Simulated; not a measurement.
# HfTi3O8: the cell at several levels of theory, part 2 of 3

The system is HfTi3O8, tetragonal host, a generated structure that needn't be the ground state.

Plane waves. Earlier steps stand in the parts before.

### Step 3. r2SCAN: cell and atoms

Start: the result of step 2.

File input.yaml:

```yaml
crystal:
  lattice:
    - [3.8023474536, 0.0, 0.0]
    - [0.0, 6.1994901895, 0.0]
    - [0.0, 0.0, 6.5073977412]
  atoms:
    - { symbol: Hf, position: [0.5, 0.0, 0.571628498] }
    - { symbol: Ti, position: [0.0, 0.7471316831, -0.074287636] }
    - { symbol: O, position: [0.5, 0.7299893356, 0.4100890851] }
    - { symbol: O, position: [0.0, 0.0, 0.0772797196] }
    - { symbol: O, position: [0.0, 0.0, 0.6791742859] }
    - { symbol: O, position: [0.5, 0.7500075258, 0.8329400983] }
    - { symbol: Ti, position: [0.5, 0.5, 0.5780431529] }
    - { symbol: Ti, position: [0.0, 0.2528683169, -0.074287636] }
    - { symbol: O, position: [0.5, 0.2700106644, 0.4100890851] }
    - { symbol: O, position: [0.0, 0.5, 0.0788194004] }
    - { symbol: O, position: [0.0, 0.5, 0.6775718484] }
    - { symbol: O, position: [0.5, 0.2499924742, 0.8329400983] }
kpoints:
  mp_grid: { grid: [6, 4, 4] }
hamiltonian:
  xc: r2scan
scf:
  occupations: { method: fermi_dirac, width: 0.02 }
relax:
  f_tol: 0.005
  cell: {}
output:
  write_density: true
  write_potential: true
  elf: true
  volumetric_format: npy
```

What it wrote:

```text
Engine: dft, x86_64-unknown-linux-gnu
Pseudopotentials: kind: paw
Pseudopotential: Hf, paw, valence charge 26, recommended cutoff 500 eV (meta_gga), Hf.paw
Pseudopotential: Ti, paw, valence charge 12, recommended cutoff 500 eV (meta_gga), Ti.paw
Pseudopotential: O, paw, valence charge 6, recommended cutoff 500 eV (meta_gga), O.paw
Functional definition: r2SCAN
  parameter k0 = 0.174
  parameter k1 = 0.065
  parameter a1 = 4.9479
  exchange = r2scan_x(k0 = k0, k1 = k1, a1 = a1)
  correlation = r2scan_c
Crystal: 12 atoms, lattice volume = 153.396 Å³
Basis set: ecut = 500 eV, 3901 PW (Γ), exchange–correlation on 120×192×192 points (64 copies of the dense FFT grid, shifted against one another)
Bands: 67, of which v1, the nominal top of the filled ones, is band 55 counted from 1 (54 counted from 0)
Symmetry: 4 space group operations
Space group: Pmm2 (ITA 25), of the structure as read, at distance tolerance 5.4e-5 Å
k-points: 36 of 96 (time reversal used)
Non-local potential: Hf, projectors of the file, l = 0: 3, l = 1: 2, l = 2: 2, l = 3: 3
Non-local potential: Ti, projectors of the file, l = 0: 3, l = 1: 2, l = 2: 3, l = 3: 1
Non-local potential: O, projectors of the file, l = 0: 2, l = 1: 2, l = 2: 1
PAW form: soft (Blöchl's): semilocal exchange-correlation on the pseudo side does not see the compensation charge
PAW frozen core: Hf, regenerated for the run's functional (the file was generated under x = pbe(κ = 0.804, μ = 0.2195149727645171), c = pbe(β = 0.06672455060314922))
PAW frozen core: Ti, regenerated for the run's functional (the file was generated under x = pbe(κ = 0.804, μ = 0.2195149727645171), c = pbe(β = 0.06672455060314922))
PAW frozen core: O, regenerated for the run's functional (the file was generated under x = pbe(κ = 0.804, μ = 0.2195149727645171), c = pbe(β = 0.06672455060314922))
PAW one-centre angular grid: Hf, 974 points (default); XC on 160 Gauss nodes
PAW one-centre angular grid: Ti, 590 points (default); XC on 160 Gauss nodes
PAW one-centre angular grid: O, 302 points (default); XC on 160 Gauss nodes
Initial density: superposition of atomic densities (neutral atoms: chi_scale 0, normalization atom), corrected by the library's trained network
Initial wavefunctions: pseudopotential atomic-orbital guess
Functional: x = r2scan, c = r2scan; τ floored in thin density (d = 2e-4 eV/Å³)
SCF iter   1: F=—  HF=-27813.933823 eV  |F-HF|=—  |Δ(HF+E_count)|=         —  Δρ=2.38e-2  dr2=1.15e0  dr2_τ=7.73e-1  ethr=1.77e-3  ⟨swp⟩=5.9  Hψ=8402  notcnv=0  defer=1
preconditioner: auto → Resta (q_TF=auto, 2.581 Å⁻¹)  ε∞=5.1  [insulator: Δε(μ)=3.970 eV  Ē_g=13.505 eV  σ=0.020 eV  W_gap=1.00  n_scr=42 (ndim 8)  ℏωp=27.5 eV  f_vac=0.164  D(μ)=0.00/eV (n_scr^D=0)  ε∞_Penn≈5.1]
SCF iter   2: F=—  HF=-27813.998835 eV  |F-HF|=—  |Δ(HF+E_count)|=   6.50e-2  Δρ=1.37e-2  dr2=1.99e-1  dr2_τ=6.74e-2  ethr=1.04e-3  ⟨swp⟩=3.0  Hψ=4537  notcnv=0  defer=132
SCF iter   3: F=—  HF=-27813.973701 eV  |F-HF|=—  |Δ(HF+E_count)|=   2.51e-2  Δρ=4.02e-3  dr2=1.74e-2  dr2_τ=1.60e-3  ethr=1.81e-4  ⟨swp⟩=2.2  Hψ=3828  notcnv=0  defer=132
SCF iter   4: F=—  HF=-27813.974105 eV  |F-HF|=—  |Δ(HF+E_count)|=   4.04e-4  Δρ=1.76e-3  dr2=3.30e-3  dr2_τ=6.17e-4  ethr=1.58e-5  ⟨swp⟩=2.0  Hψ=3391  notcnv=0  defer=132
SCF iter   5: F=—  HF=-27813.974253 eV  |F-HF|=—  |Δ(HF+E_count)|=   1.47e-4  Δρ=5.11e-4  dr2=3.54e-4  dr2_τ=5.69e-5  ethr=3.00e-6  ⟨swp⟩=2.0  Hψ=3840  notcnv=0  defer=132
SCF iter   6: F=—  HF=-27813.973049 eV  |F-HF|=—  |Δ(HF+E_count)|=   1.20e-3  Δρ=1.89e-4  dr2=6.74e-5  dr2_τ=7.19e-6  ethr=3.21e-7  ⟨swp⟩=2.0  Hψ=3664  notcnv=0  defer=132
SCF iter   7: F=—  HF=-27813.973842 eV  |F-HF|=—  |Δ(HF+E_count)|=   7.93e-4  Δρ=1.04e-4  dr2=1.69e-5  dr2_τ=1.94e-6  ethr=6.12e-8  ⟨swp⟩=2.0  Hψ=3608  notcnv=0  defer=132
SCF iter   8: F=—  HF=-27813.973845 eV  |F-HF|=—  |Δ(HF+E_count)|=   2.88e-6  Δρ=3.34e-5  dr2=1.58e-6  dr2_τ=2.02e-7  ethr=1.53e-8  ⟨swp⟩=2.0  Hψ=3445  notcnv=0  defer=132
SCF iter   9: F=—  HF=-27813.973845 eV  |F-HF|=—  |Δ(HF+E_count)|=   9.43e-7  Δρ=1.53e-5  dr2=3.60e-7  dr2_τ=3.87e-8  ethr=1.43e-9  ⟨swp⟩=2.0  Hψ=3684  notcnv=0  defer=132
SCF iter  10: F=-27813.973846 eV  HF=-27813.973846 eV  |F-HF|=1.60e-8  |Δ(HF+E_count)|=   1.01e-7  Δρ=5.46e-6  dr2=4.16e-8  dr2_τ=5.65e-9  ethr=9.09e-11  ⟨swp⟩=11.2  Hψ=24505  notcnv=0
SCF 1 converged in 10 iterations: F = -27813.973846 eV  dr2 = 4.16e-8
relax step   1: F+E_penalty+E_count = -27813.97384556 eV  Δ(F+E_penalty+E_count) = +0.000e0 eV  max|allowed force component| = 3.162e-1 eV/Å  Δτ_max = 0.0000 Å  P = -4.361 GPa  Ω = 153.396 Å³  (10 SCF iters, dr2 threshold 1.00e-7 eV, accepted)
[... from here on, the SCF cycles and remarks between the steps are left out ...]
relax step   2: F+E_penalty+E_count = -27814.08542766 eV  Δ(F+E_penalty+E_count) = -1.116e-1 eV  max|allowed force component| = 1.691e-1 eV/Å  Δτ_max = 0.1055 Å  P = -0.225 GPa  Ω = 143.751 Å³  energy of the carried Pulay correction = +5.795e-3 eV  (9 SCF iters, dr2 threshold 1.20e-6 eV, accepted)
relax step   3: F+E_penalty+E_count = -27814.12447819 eV  Δ(F+E_penalty+E_count) = -3.905e-2 eV  max|allowed force component| = 3.459e-1 eV/Å  Δτ_max = 0.1022 Å  P = +2.169 GPa  Ω = 136.479 Å³  energy of the carried Pulay correction = +1.042e-2 eV  (9 SCF iters, dr2 threshold 1.20e-6 eV, accepted)
relax step   4: F+E_penalty+E_count = -27814.13010472 eV  Δ(F+E_penalty+E_count) = -5.627e-3 eV  max|allowed force component| = 3.496e-1 eV/Å  Δτ_max = 0.1491 Å  P = -2.331 GPa  Ω = 134.510 Å³  energy of the carried Pulay correction = +1.171e-2 eV  (9 SCF iters, dr2 threshold 1.20e-6 eV, accepted)
relax step   5: F+E_penalty+E_count = -27814.15546645 eV  Δ(F+E_penalty+E_count) = -2.536e-2 eV  max|allowed force component| = 9.563e-2 eV/Å  Δτ_max = 0.0142 Å  P = -0.545 GPa  Ω = 133.340 Å³  energy of the carried Pulay correction = +1.249e-2 eV  (7 SCF iters, dr2 threshold 1.20e-6 eV, accepted)
relax step   6: F+E_penalty+E_count = -27814.15747189 eV  Δ(F+E_penalty+E_count) = -2.005e-3 eV  max|allowed force component| = 4.060e-2 eV/Å  Δτ_max = 0.0120 Å  P = -0.064 GPa  Ω = 133.540 Å³  energy of the carried Pulay correction = +1.236e-2 eV  (6 SCF iters, dr2 threshold 1.20e-6 eV, accepted)
relax step   7: F+E_penalty+E_count = -27814.15820105 eV  Δ(F+E_penalty+E_count) = -7.292e-4 eV  max|allowed force component| = 1.754e-2 eV/Å  Δτ_max = 0.0071 Å  P = +0.062 GPa  Ω = 133.287 Å³  energy of the carried Pulay correction = +1.252e-2 eV  (6 SCF iters, dr2 threshold 2.28e-7 eV, accepted)
relax step   8: F+E_penalty+E_count = -27814.15877051 eV  Δ(F+E_penalty+E_count) = -5.695e-4 eV  max|allowed force component| = 1.683e-2 eV/Å  Δτ_max = 0.0155 Å  P = +0.036 GPa  Ω = 132.815 Å³  energy of the carried Pulay correction = +1.284e-2 eV  (8 SCF iters, dr2 threshold 8.10e-8 eV, accepted)
relax step   9: F+E_penalty+E_count = -27814.15878342 eV  Δ(F+E_penalty+E_count) = -1.291e-5 eV  max|allowed force component| = 7.751e-3 eV/Å  Δτ_max = 0.0015 Å  P = -0.000 GPa  Ω = 132.827 Å³  energy of the carried Pulay correction = +1.283e-2 eV  (6 SCF iters, dr2 threshold 1.77e-8 eV, accepted)
relax step  10: F+E_penalty+E_count = -27814.15878607 eV  Δ(F+E_penalty+E_count) = -2.645e-6 eV  max|allowed force component| = 2.498e-3 eV/Å  Δτ_max = 0.0004 Å  P = +0.006 GPa  Ω = 132.828 Å³  energy of the carried Pulay correction = +1.283e-2 eV  (5 SCF iters, dr2 threshold 3.76e-9 eV, accepted)
relax step  11: F+E_penalty+E_count = -27814.14455567 eV  Δ(F+E_penalty+E_count) = +1.423e-2 eV  max|allowed force component| = 3.130e-3 eV/Å  Δτ_max = 0.0000 Å  P = +0.033 GPa  Ω = 132.828 Å³  stress off target by 5.76e-2 GPa  SCF on the basis re-selected at this cell (its energy is not comparable with the rows above)  (8 SCF iters)
relax step  12: F+E_penalty+E_count = -27814.14458786 eV  Δ(F+E_penalty+E_count) = -3.219e-5 eV  max|allowed force component| = 2.012e-3 eV/Å  Δτ_max = 0.0018 Å  P = -0.006 GPa  Ω = 132.789 Å³  energy of the carried Pulay correction = +2.613e-5 eV  (7 SCF iters, dr2 threshold 8.29e-9 eV, accepted)
relax step  13: F+E_penalty+E_count = -27814.14454882 eV  Δ(F+E_penalty+E_count) = +3.904e-5 eV  max|allowed force component| = 2.024e-3 eV/Å  Δτ_max = 0.0000 Å  P = -0.006 GPa  Ω = 132.789 Å³  stress off target by 8.87e-3 GPa  SCF on the basis re-selected at this cell (its energy is not comparable with the rows above)  (5 SCF iters)
basis re-selected at this cell: Δ(F+E_penalty+E_count) = +3.904e-5 eV, ΔP = +0.000 GPa vs the last step (what re-selecting the basis moved, of the pressure what is left beyond the Pulay correction that the steps carried, after the strain that the cell walked since its last selection, with what the two solves' SCF thresholds leave and, on support functions, any second-order correction that the steps lacked; it is no measure of the basis error at this ecutwfc). This SCF's stress stands 8.87e-3 GPa from its target on what of the cell is left free (relax.cell.stress_tol is 5.00e-2 GPa) and its largest allowed force component is 2.02e-3 eV/Å (relax.f_tol is 5.00e-3 eV/Å): within both
SCF converged after 5 iterations
Free energy (F): -27814.144549 eV
Harris-Foulkes:  -27814.144549 eV  (|F-HF|=1.82e-11)
Internal energy: -27814.144549 eV  (E = F + TS)
E sigma→0 (E₀):  -27814.144549 eV
Fermi energy:    10.709165 eV
--- Per-component energies (eV) ---
  E_band       = -781.160676
  E_kinetic    = 2653.101468
  E_local      = -11988.467157  (includes V_loc(G=0)·N_el)
  E_nonlocal   = -861.239729
  E_hartree    = 5132.858539
  E_xc         = -1154.801392
  E_vxc        = -1545.314621  (∫ρ·V_xc dr)
  E_paw        = -11394.907927  (= ΣΔE_a)
  E_vpaw       = 598.230809  (= ΣTr[D̂ρ^β])
  E_aug_tail   = 0.008312  (compensation charges beyond the density's cutoff)
  E_vtau       = 96.803104  (kinetic-family band-sum trace: ∫τ·v_τ [+ j·A + Jᵃ·Aᵃ] dr)
  E_ewald      = -10200.002285
  E_core_change = -0.694377  (= ΣΔE_core)
  E_smearing   = -0.000000  (= −TS)
  E_closure    = -0.000000  (closes the sum)
  Σ components = -27814.144549   (vs F -27814.144549, Δ=0.00e0)
--- Forces (eV/Å), atoms counted from 1 ---
  atom   1  Hf     0.00000000    -0.00000000    -0.00111761
  atom   2  Ti    -0.00000000    -0.00160447     0.00049987
  atom   3  O     -0.00000000    -0.00106808     0.00135419
  atom   4  O     -0.00000000     0.00000000    -0.00084010
  atom   5  O     -0.00000000     0.00000000     0.00201053
  atom   6  O      0.00000000     0.00020928    -0.00078871
  atom   7  Ti     0.00000000    -0.00000000    -0.00138792
  atom   8  Ti    -0.00000000     0.00160447     0.00049987
  atom   9  O      0.00000000     0.00106808     0.00135419
  atom  10  O     -0.00000000     0.00000000    -0.00093811
  atom  11  O     -0.00000000     0.00000000    -0.00002390
  atom  12  O      0.00000000    -0.00020928    -0.00078871
  max |Σ_I F_I| component: 1.66e-4 eV/Å
--- Stress (GPa, compression-positive) ---
       -0.000011      -0.000000      -0.000000
       -0.000000      -0.008506      -0.000000
       -0.000000      -0.000000      -0.008873
  P = ⅓ Tr σ = -0.0058 GPa (-0.058 kbar)
--- Band table (eV; the first three rows and the last of 36) ---
  k-point 0: bands = ["-52.4293", "-49.4153", "-49.3919", "-48.8423", "-24.8289", "-24.6669", "-24.6097", "-24.5449", "-24.5245", "-24.4624", "-24.2029", "-24.1056", "-23.9953", "-20.6456", "-20.6442", "-20.5300", "-9.6616", "-8.7589", "-8.5877", "-8.2640", "-8.0924", "-7.8223", "-7.6717", "-7.4194", "-0.7683", "-0.7495", "-0.7486", "-0.7398", "-0.7381", "-0.7250", "-0.7099", "4.5625", "4.7620", "4.8993", "4.9118", "5.1994", "5.3550", "5.9955", "6.1219", "6.1253", "6.3109", "6.5924", "7.0834", "7.1549", "7.3150", "7.3246", "7.5406", "7.7393", "7.7971", "7.8224", "8.4603", "8.5709", "8.6514", "8.8185", "8.9373", "12.3612", "12.7443", "13.2969", "13.3756", "13.5365", "13.7707", "13.8284", "14.2743", "14.3539", "14.8136", "14.8737", "15.0921"]
[... 3 lines left out ...]
--- Relaxed structure (11 steps of the walk, 11 accepted, 2 SCFs on fresh bases) ---
  F+E_penalty+E_count = -27814.14454882 eV   max|allowed force component| = 2.024e-3 eV/Å   (the final SCF, on the basis selected at the relaxed cell)
  cell:  # Å, volume = 132.7892 Å³
    - [3.726458008726291, 0.0, 0.0]
    - [0.0, 6.2728887799309545, 0.0]
    - [0.0, 0.0, 5.680662135970749]
  atoms:
    - { symbol: Hf, position: [0.5, -9.108630133156323e-21, 0.5348287913084331] }
    - { symbol: Ti, position: [5.12446445176444e-35, 0.7487413874203351, -0.04722447413888395] }
    - { symbol: O, position: [0.5, 0.7260413160899492, 0.36595298404028465] }
    - { symbol: O, position: [1.3849903923687675e-36, -9.108630133156323e-21, 0.13181956490830407] }
    - { symbol: O, position: [1.3849903923687675e-36, -9.108630133156323e-21, 0.6747654486096849] }
    - { symbol: O, position: [0.5, 0.7524829976607738, 0.8391112687485638] }
    - { symbol: Ti, position: [0.5, 0.5000000000000001, 0.5586779930261675] }
    - { symbol: Ti, position: [2.671052899568337e-35, 0.25125861257966536, -0.04722447413888395] }
    - { symbol: O, position: [0.5, 0.27395868391005096, 0.36595298404028465] }
    - { symbol: O, position: [1.3849903923687675e-36, 0.5000000000000001, 0.11381351701538268] }
    - { symbol: O, position: [1.3849903923687675e-36, 0.5000000000000001, 0.6704151278320991] }
    - { symbol: O, position: [0.5, 0.2475170023392263, 0.8391112687485638] }
```

Wall time 3.1 min (1 × NVIDIA H100 80GB HBM3 with 2 threads of AMD EPYC 7R13 (Zen 3), shared host); peak host memory 1.4 GiB.

Ionic steps:

```csv
step,energy change (meV/atom),largest force (eV/Å),pressure (GPa),volume (Å³/atom)
1,0.0,0.3161,-4.36,12.783
2,-9.3,0.1691,-0.22,11.979
3,-12.6,0.3459,2.17,11.373
4,-13.0,0.3496,-2.33,11.209
5,-15.1,0.0956,-0.55,11.112
6,-15.3,0.0406,-0.06,11.128
7,-15.4,0.0175,0.06,11.107
8,-15.4,0.0168,0.04,11.068
9,-15.4,0.0078,0.00,11.069
10,-15.4,0.0025,0.01,11.069
11,-14.2,0.0031,0.03,11.069
12,-14.2,0.0020,-0.01,11.066
13,-14.2,0.0020,-0.01,11.066
```

Step 11 solves the same cell on a plane-wave basis chosen anew, so the energy can jump there without a move.

The table lists every geometry solved, with passes on a fresh basis, whose energies don't compare exactly with the rows above.

Edges and angles are those of the input's own cell, so that the axes keep their names.

```
                       before   after    change
                a (Å)   3.802   3.726   -2.00 %
                b (Å)   6.199   6.273   +1.18 %
                c (Å)   6.507   5.681  -12.70 %
                α (°)  90.000  90.000   +0.00 %
                β (°)  90.000  90.000   +0.00 %
                γ (°)  90.000  90.000   +0.00 %
     volume (Å³/atom)  12.783  11.066  -13.43 %
shortest distance (Å)   1.797   1.791   -0.28 %
          space group    Pmm2    Pmm2      same
```

(Part 2 of 3 ends here.)
